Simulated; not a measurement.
# Cd4TeP2: from a guess to a relaxed structure, part 3 of 3

Aim: relax a trial structure of Cd4TeP2 and see where it ends.

DFT PBE, scalar-relativistic, plane waves, PAW.

## Step 4: Full relaxation

The end of the coarse run is made exact in the group found at a tolerance of 0.06 Å and reduced to its primitive cell.

input.yaml reads:

```yaml
crystal:
  lattice:
    - [-2.7952513618, 2.7952513618, 6.6488755285]
    - [2.7952513618, -2.7952513618, 6.6488755285]
    - [2.7952513618, 2.7952513618, -6.6488755285]
  atoms:
    - { symbol: Cd, position: [0.2780699053, 0.2780699053, 0.0] }
    - { symbol: Cd, position: [0.7219300947, 0.7219300947, 0.0] }
    - { symbol: Cd, position: [0.5, 0.0, 0.5] }
    - { symbol: Cd, position: [0.0, 0.5, 0.5] }
    - { symbol: Te, position: [0.5, 0.5, 0.0] }
    - { symbol: P, position: [0.0856273091, 0.0856273091, 0.0] }
    - { symbol: P, position: [0.9143726909, 0.9143726909, 0.0] }
basis:
  ecutwfc: 420
kpoints:
  mp_grid: { grid: [10, 10, 10] }
hamiltonian:
  xc: pbe
scf:
  occupations: { method: gaussian, width: 0.1 }
output:
  forces: true
  stress: true
  eigenvalues: true
  write_density: true
  write_potential: true
  elf: true
  volumetric_format: npy
relax:
  adjacent_minimum: "off"
  f_tol: 0.01
  max_steps: 80
  cell: { stress_tol: 0.05 }
```

Command:

```console
$ dft run input.yaml --threads 1 --pin off --max-ram 2560MiB --backend cpu --events-out ev --progress --plain --runs-dir out
```

What it wrote:

```text
Warning: RAYON_NUM_THREADS=1 ignored (pool sized by the plan → 1); use --threads N
Engine: dft, x86_64-unknown-linux-gnu
Pseudopotentials: kind: paw
Pseudopotential: Cd, paw, valence charge 20, recommended cutoff 420 eV (normal), Cd.paw
Pseudopotential: Te, paw, valence charge 16, recommended cutoff 420 eV (normal), Te.paw
Pseudopotential: P, paw, valence charge 5, recommended cutoff 420 eV (normal), P.paw
Functional definition: PBE
  parameter kappa = 0.804
  parameter beta = 0.06672455060314922
  exchange = pbe_x(kappa = kappa, mu = beta*pi^2/3)
  correlation = pbe_c(beta = beta)
Crystal: 7 atoms, lattice volume = 207.802 Å³
Basis set: ecut = 420 eV, 4079 PW (Γ), exchange–correlation on 108×108×108 points (8 copies of the dense FFT grid, shifted against one another)
Bands: 64, of which v1, the nominal top of the filled ones, is band 53 counted from 1 (52 counted from 0)
Symmetry: 16 space group operations
Space group: I4/mmm (ITA 139), of the structure as read, at distance tolerance 5.9e-5 Å
k-points: 102 of 1000
Non-local potential: Cd, projectors of the file, l = 0: 3, l = 1: 2, l = 2: 2, l = 3: 1
Non-local potential: Te, projectors of the file, l = 0: 2, l = 1: 2, l = 2: 2, l = 3: 2
Non-local potential: P, projectors of the file, l = 0: 2, l = 1: 2, l = 2: 2
PAW form: soft (Blöchl's): semilocal exchange-correlation on the pseudo side does not see the compensation charge
PAW one-centre angular grid: Cd, 590 points (default); XC on 64 Gauss nodes
PAW one-centre angular grid: Te, 590 points (default); XC on 64 Gauss nodes
PAW one-centre angular grid: P, 110 points (default); XC on 64 Gauss nodes
Initial density: superposition of atomic densities (neutral atoms: chi_scale 0, normalization atom), corrected by the library's trained network
Initial wavefunctions: pseudopotential atomic-orbital guess
Functional: x = pbe(κ = 0.804, μ = 0.2195149727645171), c = pbe(β = 0.06672455060314922)
SCF iter   1: F=—  HF=-41506.699603 eV  |F-HF|=—  |Δ(HF+E_count)|=         —  Δρ=2.69e-3  dr2=3.57e-2  ethr=1.77e-3  ⟨swp⟩=8.1  Hψ=27622  notcnv=0  defer=48
preconditioner: auto → LDOS  [metal: Δε(μ)=0.002 eV  Ē_g=10.347 eV  σ=0.100 eV  W_gap=0.01  n_scr=44 (ndim 8)  ℏωp=20.6 eV  f_vac=0.108  D(μ)=5.14/eV (n_scr^D=32)  β→1.0]
SCF iter   2: F=—  HF=-41506.696914 eV  |F-HF|=—  |Δ(HF+E_count)|=   2.69e-3  Δρ=1.84e-3  dr2=9.44e-3  ethr=3.37e-5  ⟨swp⟩=2.8  Hψ=11072  notcnv=0  defer=174
SCF iter   3: F=—  HF=-41506.696144 eV  |F-HF|=—  |Δ(HF+E_count)|=   7.70e-4  Δρ=1.02e-3  dr2=3.36e-3  ethr=8.90e-6  ⟨swp⟩=2.2  Hψ=10555  notcnv=0  defer=174
SCF iter   4: F=—  HF=-41506.695415 eV  |F-HF|=—  |Δ(HF+E_count)|=   7.29e-4  Δρ=2.83e-4  dr2=4.42e-4  ethr=3.17e-6  ⟨swp⟩=2.0  Hψ=9205  notcnv=0  defer=174
SCF iter   5: F=—  HF=-41506.695328 eV  |F-HF|=—  |Δ(HF+E_count)|=   8.69e-5  Δρ=1.23e-4  dr2=3.22e-5  ethr=4.17e-7  ⟨swp⟩=2.0  Hψ=9479  notcnv=0  defer=174
SCF iter   6: F=—  HF=-41506.695361 eV  |F-HF|=—  |Δ(HF+E_count)|=   3.32e-5  Δρ=2.58e-5  dr2=1.86e-6  ethr=3.03e-8  ⟨swp⟩=2.0  Hψ=10613  notcnv=0  defer=174
SCF iter   7: F=—  HF=-41506.695361 eV  |F-HF|=—  |Δ(HF+E_count)|=   5.13e-7  Δρ=7.56e-6  dr2=1.55e-7  ethr=1.75e-9  ⟨swp⟩=2.2  Hψ=9310  notcnv=0  defer=174
SCF iter   8: F=-41506.695362 eV  HF=-41506.695362 eV  |F-HF|=1.02e-8  |Δ(HF+E_count)|=   9.68e-8  Δρ=2.76e-6  dr2=1.34e-8  ethr=9.43e-11  ⟨swp⟩=17.1  Hψ=48870  notcnv=0
SCF 1 converged in 8 iterations: F = -41506.695362 eV  dr2 = 1.34e-8
relax step   1: F+E_penalty+E_count = -41506.69536151 eV  Δ(F+E_penalty+E_count) = +0.000e0 eV  max|allowed force component| = 7.349e-2 eV/Å  Δτ_max = 0.0000 Å  P = +0.035 GPa  Ω = 207.802 Å³  (8 SCF iters, dr2 threshold 1.00e-7 eV, accepted)
Crystal: 7 atoms, lattice volume = 208.237 Å³
Basis set: ecut = 420 eV, 4095 PW (Γ), exchange–correlation on 108×108×108 points (8 copies of the dense FFT grid, shifted against one another)
Initial density: handed on by an earlier stage of this run
Initial wavefunctions: those handed on with the density
iter 1 solved again at ethr=1.38e-7 eV; its pass at ethr=3.10e-3 eV (dr2=1.47e-4 eV) is discarded
SCF iter   1: F=—  HF=-41506.696085 eV  |F-HF|=—  |Δ(HF+E_count)|=         —  Δρ=1.53e-4  dr2=6.38e-5  ethr=1.38e-7  ⟨swp⟩=3.0  Hψ=31115  notcnv=0
preconditioner: auto → LDOS  [metal: Δε(μ)=0.003 eV  Ē_g=10.358 eV  σ=0.100 eV  W_gap=0.02  n_scr=44 (ndim 8)  ℏωp=20.6 eV  f_vac=0.095  D(μ)=5.08/eV (n_scr^D=32)  β→1.0]
SCF iter   2: F=—  HF=-41506.696082 eV  |F-HF|=—  |Δ(HF+E_count)|=   2.70e-6  Δρ=1.47e-4  dr2=4.38e-5  ethr=6.02e-8  ⟨swp⟩=2.5  Hψ=11216  notcnv=0
SCF iter   3: F=—  HF=-41506.696068 eV  |F-HF|=—  |Δ(HF+E_count)|=   1.36e-5  Δρ=2.66e-5  dr2=1.41e-6  ethr=4.13e-8  ⟨swp⟩=2.0  Hψ=10953  notcnv=0
SCF iter   4: F=-41506.696068 eV  HF=-41506.696068 eV  |F-HF|=1.48e-8  |Δ(HF+E_count)|=   2.88e-7  Δρ=4.68e-6  dr2=6.17e-8  ethr=3.18e-10  ⟨swp⟩=14.1  Hψ=50325  notcnv=0
SCF 2 converged in 4 iterations: F = -41506.696068 eV  dr2 = 6.17e-8
  Residual-converged pass: ⟨swp⟩=1.0  Hψ=6937  notcnv=0  max |occ|·‖R‖ = 7.1e-9 eV (tolerance 1.0e-8 eV)  dr2=6.17e-8  dr2_onsite=2.06e-9  max |Δocc| = 3.1e-10
relax step   2: F+E_penalty+E_count = -41506.69606810 eV  Δ(F+E_penalty+E_count) = -7.066e-4 eV  max|allowed force component| = 4.459e-2 eV/Å  Δτ_max = 0.0030 Å  P = -0.026 GPa  Ω = 208.237 Å³  energy of the carried Pulay correction = -1.020e-4 eV  (4 SCF iters, dr2 threshold 3.38e-7 eV, accepted)
Crystal: 7 atoms, lattice volume = 208.017 Å³
Basis set: ecut = 420 eV, 4087 PW (Γ), exchange–correlation on 108×108×108 points (8 copies of the dense FFT grid, shifted against one another)
iter 1 solved again at ethr=1.25e-7 eV; its pass at ethr=3.10e-3 eV (dr2=1.32e-4 eV) is discarded
SCF iter   1: F=—  HF=-41506.696339 eV  |F-HF|=—  |Δ(HF+E_count)|=         —  Δρ=1.84e-4  dr2=1.45e-4  ethr=1.25e-7  ⟨swp⟩=3.0  Hψ=32123  notcnv=0
preconditioner: auto → LDOS  [metal: Δε(μ)=0.006 eV  Ē_g=10.362 eV  σ=0.100 eV  W_gap=0.03  n_scr=44 (ndim 8)  ℏωp=20.6 eV  f_vac=0.095  D(μ)=5.02/eV (n_scr^D=32)  β→1.0]
SCF iter   2: F=—  HF=-41506.696341 eV  |F-HF|=—  |Δ(HF+E_count)|=   1.49e-6  Δρ=1.43e-4  dr2=5.91e-5  ethr=1.25e-7  ⟨swp⟩=2.1  Hψ=10932  notcnv=0
SCF iter   3: F=—  HF=-41506.696341 eV  |F-HF|=—  |Δ(HF+E_count)|=   2.91e-7  Δρ=3.96e-5  dr2=6.06e-6  ethr=5.57e-8  ⟨swp⟩=2.0  Hψ=10948  notcnv=0
SCF iter   4: F=—  HF=-41506.696340 eV  |F-HF|=—  |Δ(HF+E_count)|=   1.23e-6  Δρ=1.16e-5  dr2=5.18e-7  ethr=5.72e-9  ⟨swp⟩=2.0  Hψ=9607  notcnv=0
SCF iter   5: F=-41506.696340 eV  HF=-41506.696340 eV  |F-HF|=1.53e-8  |Δ(HF+E_count)|=   8.83e-8  Δρ=3.98e-6  dr2=3.63e-8  ethr=1.17e-10  ⟨swp⟩=12.2  Hψ=46888  notcnv=0
SCF 3 converged in 5 iterations: F = -41506.696340 eV  dr2 = 3.63e-8
relax step   3: F+E_penalty+E_count = -41506.69633972 eV  Δ(F+E_penalty+E_count) = -2.716e-4 eV  max|allowed force component| = 2.044e-2 eV/Å  Δτ_max = 0.0037 Å  P = +0.006 GPa  Ω = 208.017 Å³  energy of the carried Pulay correction = -5.047e-5 eV  (5 SCF iters, dr2 threshold 1.24e-7 eV, accepted)
[... 10 lines left out ...]
relax step   4: F+E_penalty+E_count = -41506.69597403 eV  Δ(F+E_penalty+E_count) = +3.657e-4 eV  max|allowed force component| = 4.734e-2 eV/Å  Δτ_max = 0.0079 Å  P = -0.080 GPa  Ω = 208.112 Å³  energy of the carried Pulay correction = -7.271e-5 eV  (6 SCF iters, dr2 threshold 2.61e-8 eV, rejected (line search))
[... 12 lines left out ...]
relax step   5: F+E_penalty+E_count = -41506.69644677 eV  Δ(F+E_penalty+E_count) = -1.071e-4 eV  max|allowed force component| = 1.210e-3 eV/Å  Δτ_max = 0.0030 Å  P = +0.003 GPa  Ω = 207.886 Å³  energy of the carried Pulay correction = -1.976e-5 eV  (8 SCF iters, accepted)
Initial wavefunctions: pseudopotential atomic-orbital guess (no wavefunctions were taken with the density)
iter 1 solved again at ethr=2.03e-7 eV; its pass at ethr=3.10e-3 eV (dr2=2.15e-4 eV) is discarded
SCF iter   1: F=—  HF=-41506.696396 eV  |F-HF|=—  |Δ(HF+E_count)|=         —  Δρ=2.62e-5  dr2=3.66e-8  ethr=2.03e-7  ⟨swp⟩=4.1  Hψ=44902  notcnv=0
eigensolver tolerance schedule: the retry pair's looser diagonalisation over-reported the residual by 5877.58 of it (diagonalisation noise at 0.63 of the residual, at the tolerance the schedule requests for it); recorded, not acted on — ethr = c·dr2/N_el stays at c = 1.0e-1
SCF iter   2: F=—  HF=-41506.696462 eV  |F-HF|=—  |Δ(HF+E_count)|=   6.59e-5  Δρ=8.39e-7  dr2=1.11e-9  ethr=3.45e-11  ⟨swp⟩=4.0  Hψ=15784  notcnv=0
SCF iter   3: F=—  HF=-41506.696462 eV  |F-HF|=—  |Δ(HF+E_count)|=  1.67e-10  Δρ=2.43e-7  dr2=1.44e-10  ethr=1.00e-12  ⟨swp⟩=13.0  Hψ=41589  notcnv=0
SCF iter   4: F=-41506.696462 eV  HF=-41506.696462 eV  |F-HF|=5.09e-11  |Δ(HF+E_count)|=    0.00e0  Δρ=1.66e-7  dr2=5.56e-11  ethr=1.00e-12  ⟨swp⟩=7.1  Hψ=30995  notcnv=0
SCF 6 converged in 4 iterations: F = -41506.696462 eV  dr2 = 5.56e-11
relax step   6: F+E_penalty+E_count = -41506.69646236 eV  Δ(F+E_penalty+E_count) = -1.559e-5 eV  max|allowed force component| = 1.216e-3 eV/Å  Δτ_max = 0.0000 Å  P = +0.003 GPa  Ω = 207.886 Å³  stress off target by 7.74e-3 GPa  SCF on the basis re-selected at this cell (its energy is not comparable with the rows above)  (4 SCF iters)
basis re-selected at this cell: Δ(F+E_penalty+E_count) = -1.559e-5 eV, ΔP = -0.000 GPa vs the last step (what re-selecting the basis moved, of the pressure what is left beyond the Pulay correction that the steps carried, after the strain that the cell walked since its last selection, with what the two solves' SCF thresholds leave and, on support functions, any second-order correction that the steps lacked; it is no measure of the basis error at this ecutwfc). This SCF's stress stands 7.74e-3 GPa from its target on what of the cell is left free (relax.cell.stress_tol is 5.00e-2 GPa) and its largest allowed force component is 1.22e-3 eV/Å (relax.f_tol is 1.00e-2 eV/Å): within both
SCF converged after 4 iterations
Free energy (F): -41506.696462 eV
Harris-Foulkes:  -41506.696462 eV  (|F-HF|=5.09e-11)
Internal energy: -41506.671521 eV  (E = F + TS)
E sigma→0 (E₀):  -41506.683992 eV
Entropy (-TS):   -0.024941 eV (-3.563 meV/atom)
Fermi energy:    7.678539 eV
--- Per-component energies (eV) ---
  E_band       = -2358.493337
  E_kinetic    = 2335.236685
  E_local      = -17754.024286  (includes V_loc(G=0)·N_el)
  E_nonlocal   = -111.133386
  E_hartree    = 8416.851887
  E_xc         = -949.705920
  E_vxc        = -1106.045192  (∫ρ·V_xc dr)
  E_paw        = -22133.779921  (= ΣΔE_a)
  E_vpaw       = -2556.230429  (= ΣTr[D̂ρ^β])
  E_aug_tail   = -0.000132  (compensation charges beyond the density's cutoff)
  E_ewald      = -11310.116449
  E_smearing   = -0.024941  (= −TS)
  E_closure    = -0.000000  (closes the sum)
  Σ components = -41506.696462   (vs F -41506.696462, Δ=0.00e0)
--- Forces (eV/Å), atoms counted from 1 ---
  atom   1  Cd     0.00000000    -0.00000000    -0.00121559
  atom   2  Cd    -0.00000000    -0.00000000     0.00121559
  atom   3  Cd     0.00000000     0.00000000    -0.00000000
  atom   4  Cd     0.00000000     0.00000000    -0.00000000
  atom   5  Te    -0.00000000     0.00000000    -0.00000000
  atom   6  P     -0.00000000    -0.00000000    -0.00089724
  atom   7  P     -0.00000000    -0.00000000     0.00089724
  max |Σ_I F_I| component: 3.47e-17 eV/Å
--- Stress (GPa, compression-positive) ---
        0.000345      -0.000000       0.000000
       -0.000000       0.000345      -0.000000
        0.000000      -0.000000       0.007740
  P = ⅓ Tr σ = 0.0028 GPa (0.028 kbar)
--- Band table (eV; the first three rows and the last of 102) ---
  k-point 0: bands = ["-94.9968", "-94.9967", "-94.8413", "-94.8413", "-56.0938", "-56.0938", "-56.0656", "-56.0655", "-56.0194", "-56.0194", "-55.9019", "-55.9019", "-55.8980", "-55.8980", "-55.8977", "-55.8977", "-29.6293", "-29.6144", "-29.6138", "-29.6138", "-29.5979", "-4.8929", "-3.8474", "-1.6134", "-1.0800", "-1.0388", "-1.0313", "-0.9682", "-0.9682", "-0.8592", "-0.8592", "-0.7842", "-0.7672", "-0.7667", "-0.7667", "-0.7450", "-0.7094", "-0.6839", "-0.6839", "-0.6363", "-0.6098", "-0.5664", "-0.0978", "0.1123", "3.0802", "3.5098", "3.5098", "3.7838", "5.7364", "5.7364", "6.0135", "7.1441", "7.3229", "7.3229", "7.5443", "8.3417", "10.4215", "11.0808", "11.0808", "11.9341", "12.2826", "12.7216", "13.4511", "13.4511"]
  k-point 1: bands = ["-94.9968", "-94.9967", "-94.8413", "-94.8413", "-56.0939", "-56.0938", "-56.0656", "-56.0655", "-56.0194", "-56.0193", "-55.9019", "-55.9019", "-55.8980", "-55.8980", "-55.8977", "-55.8977", "-29.6292", "-29.6142", "-29.6138", "-29.6138", "-29.5978", "-4.8383", "-3.8360", "-1.6361", "-1.0748", "-1.0733", "-1.0265", "-0.9688", "-0.9610", "-0.8740", "-0.8541", "-0.8072", "-0.7927", "-0.7734", "-0.7497", "-0.7318", "-0.7033", "-0.6961", "-0.6858", "-0.6394", "-0.6140", "-0.5741", "-0.2441", "0.1612", "3.1118", "3.2946", "3.7658", "3.7840", "5.0437", "5.8359", "6.4781", "7.1334", "7.3755", "7.4235", "8.0164", "8.2913", "10.5482", "10.6374", "11.2255", "12.0655", "12.5017", "12.7013", "12.9987", "13.5301"]
  k-point 2: bands = ["-94.9968", "-94.9967", "-94.8413", "-94.8413", "-56.0940", "-56.0937", "-56.0656", "-56.0656", "-56.0195", "-56.0193", "-55.9019", "-55.9019", "-55.8980", "-55.8979", "-55.8978", "-55.8977", "-29.6291", "-29.6138", "-29.6138", "-29.6138", "-29.5978", "-4.6863", "-3.8041", "-1.6923", "-1.1715", "-1.0780", "-0.9970", "-0.9885", "-0.9428", "-0.8936", "-0.8782", "-0.8395", "-0.8083", "-0.7969", "-0.7403", "-0.7203", "-0.7129", "-0.6911", "-0.6869", "-0.6496", "-0.6246", "-0.5960", "-0.5446", "0.2769", "2.9122", "3.2266", "3.7514", "3.7858", "4.7594", "6.1471", "6.7342", "7.3640", "7.5520", "7.5659", "8.1268", "9.0265", "10.2116", "10.5721", "11.2560", "11.8261", "12.1973", "13.1026", "13.5365", "13.7352"]
  k-point 101: bands = ["-94.9968", "-94.9967", "-94.8413", "-94.8413", "-56.0938", "-56.0938", "-56.0656", "-56.0656", "-56.0194", "-56.0194", "-55.9019", "-55.9019", "-55.8980", "-55.8980", "-55.8977", "-55.8977", "-29.6293", "-29.6144", "-29.6138", "-29.6138", "-29.5978", "-4.8201", "-3.9318", "-1.6779", "-1.0780", "-1.0390", "-1.0311", "-1.0017", "-1.0017", "-0.8472", "-0.8472", "-0.8035", "-0.7672", "-0.7477", "-0.7454", "-0.7214", "-0.7214", "-0.6945", "-0.6945", "-0.6864", "-0.6146", "-0.5657", "-0.0394", "0.1243", "3.3659", "3.3659", "3.4660", "4.1706", "5.8168", "5.8168", "5.9793", "6.5664", "7.1600", "7.9825", "8.0081", "8.0081", "9.9647", "9.9647", "11.0625", "11.3111", "12.3809", "12.3809", "12.8332", "13.4048"]
--- Relaxed structure (5 steps of the walk, 4 accepted, 1 SCFs on fresh bases) ---
  F+E_penalty+E_count = -41506.69646236 eV   max|allowed force component| = 1.216e-3 eV/Å   (the final SCF, on the basis selected at the relaxed cell)
  cell:  # Å, volume = 207.8864 Å³
    - [-2.7991771954551026, 2.7991771954551026, 6.63292711373571]
    - [2.7991771954551026, -2.7991771954551026, 6.63292711373571]
    - [2.7991771954551026, 2.7991771954551026, -6.63292711373571]
  atoms:
    - { symbol: Cd, position: [0.2780256667241448, 0.2780256667241448, -1.8245928273430023e-34] }
    - { symbol: Cd, position: [0.7219743332758553, 0.7219743332758553, -1.5050117857483263e-34] }
    - { symbol: Cd, position: [0.5, -4.3647437900847897e-35, 0.5] }
    - { symbol: Cd, position: [3.7110094457930873e-35, 0.5, 0.5] }
    - { symbol: Te, position: [0.5, 0.5, 1.2526847286858377e-34] }
    - { symbol: P, position: [0.08624438199013543, 0.08624438199013543, 4.802013965418537e-35] }
    - { symbol: P, position: [0.9137556180098647, 0.9137556180098647, 7.104149088827845e-35] }
```

Run time: 5.5 min. Hardware: 1 thread of Intel Xeon Platinum 8488C (Sapphire Rapids), shared host; peak memory 1.2 GiB.

The steps of the relaxation:

| step | E - E(step 1) (eV/cell) | largest force component (eV/Å) | pressure (GPa) | volume (Å³) |
| --- | --- | --- | --- | --- |
| 1 | 0.0000 | 0.0735 | 0.04 | 207.80 |
| 2 | -0.0007 | 0.0446 | -0.03 | 208.24 |
| 3 | -0.0010 | 0.0204 | 0.01 | 208.02 |
| 4 | -0.0006 | 0.0473 | -0.08 | 208.11 |
| 5 | -0.0011 | 0.0012 | 0.00 | 207.89 |
| 6 | -0.0011 | 0.0012 | 0.00 | 207.89 |

Step 1 is the start. Step 6 repeats the geometry before it on a plane-wave basis chosen anew for that cell, so its energy need not be comparable with the rows above. Step 4 was tried and not accepted.

Lengths and angles in the start's conventional setting:

|  | before | after | change |
| --- | --- | --- | --- |
| a (Å) | 5.591 | 5.598 | +0.1 % |
| b (Å) | 5.591 | 5.598 | +0.1 % |
| c (Å) | 13.298 | 13.266 | -0.2 % |
| volume (Å³/atom) | 29.69 | 29.70 | 0.0 % |
| shortest distance (Å) | 2.277 | 2.288 | +0.5 % |
| space group (0.01 Å) | I4/mmm | I4/mmm | same |

Forces and stress were held to the start's 16 operations: a distortion of lower symmetry was not tested.

Axes a, b and c in the maps are those of this run's conventional cell (a, b, c = 5.598, 5.598, 13.266 Å).

Density in a lattice plane of the grid's cell (edges 5.60 and 13.27 Å, at 0.000 of the third edge), which holds Cd and Te and P.

Ten even steps from '0' (0.01 e/Å³) to '9' (26.30 e/Å³):
```
0000010000
0000000000
0000000000
0000000000
5100000001
6100000001
0000000000
0000000000
1000010000
6100292001
1000010000
0000000000
0000000000
6100000001
5100000001
0000000000
0000000000
0000000000
0000010000
0000292000
```
Columns run along the first of these edges and rows up along the second, over one cell in 10 and 20 even steps from the bottom left corner. Atoms in the plane (fractional): Cd at (0.00, 0.28), Cd at (0.00, 0.72), Cd at (0.50, 0.50), Cd at (0.50, 0.00), Te at (0.00, 0.50), P at (0.00, 0.09), P at (0.00, 0.91).

ELF in the same plane.

Ten even steps from '0' (0.01) to '9' (0.92):
```
3761353167
0783111387
8862000268
2221000122
7421000124
8521000125
2210000012
5531111135
3462353264
2262595262
3462353264
5531111135
2210000012
8521000125
7421000124
2221000122
8862000268
0783111387
3761353167
7621595126
```
Columns run along the first of these edges and rows up along the second, over one cell in 10 and 20 even steps from the bottom left corner. Atoms in the plane (fractional): Cd at (0.00, 0.28), Cd at (0.00, 0.72), Cd at (0.50, 0.50), Cd at (0.50, 0.00), Te at (0.00, 0.50), P at (0.00, 0.09), P at (0.00, 0.91).

Both are smooth fields of the valence electrons: close to the nuclei they are not physical.

Outside the cores ELF peaks at 0.87 in the shell around P, 0.8 Å from P; 0.62 on the Te–Cd line, 1.2 Å from Te; 0.61 beside Te, off the lines to its neighbours, 1.3 Å from Te.

## Step 5: Outcome

The summary covers parts 1 to 3. Changes of volume or cell count from the first structure of part 1.

| quantity | value |
| --- | --- |
| symmetry at the end (tolerance 0.05 Å) | space group I4/mmm (No. 139) |
| conventional cell | a = 5.598 Å, b = 5.598 Å, c = 13.266 Å, α = 90.00°, β = 90.00°, γ = 90.00° |
| volume | 29.70 Å³/atom |
| energy over the elements, black P | +0.35 eV/atom |
| gap on the mesh | none (metal) |

The space group I4/mmm (No. 139) is kept, and the volume per atom grows by 12.8 % from the first guess. With a positive formation energy it can't be a ground state. No finished test with a distortion of lower symmetry is shown, so the end may be a saddle point. Spin-orbit coupling is left out for Te.
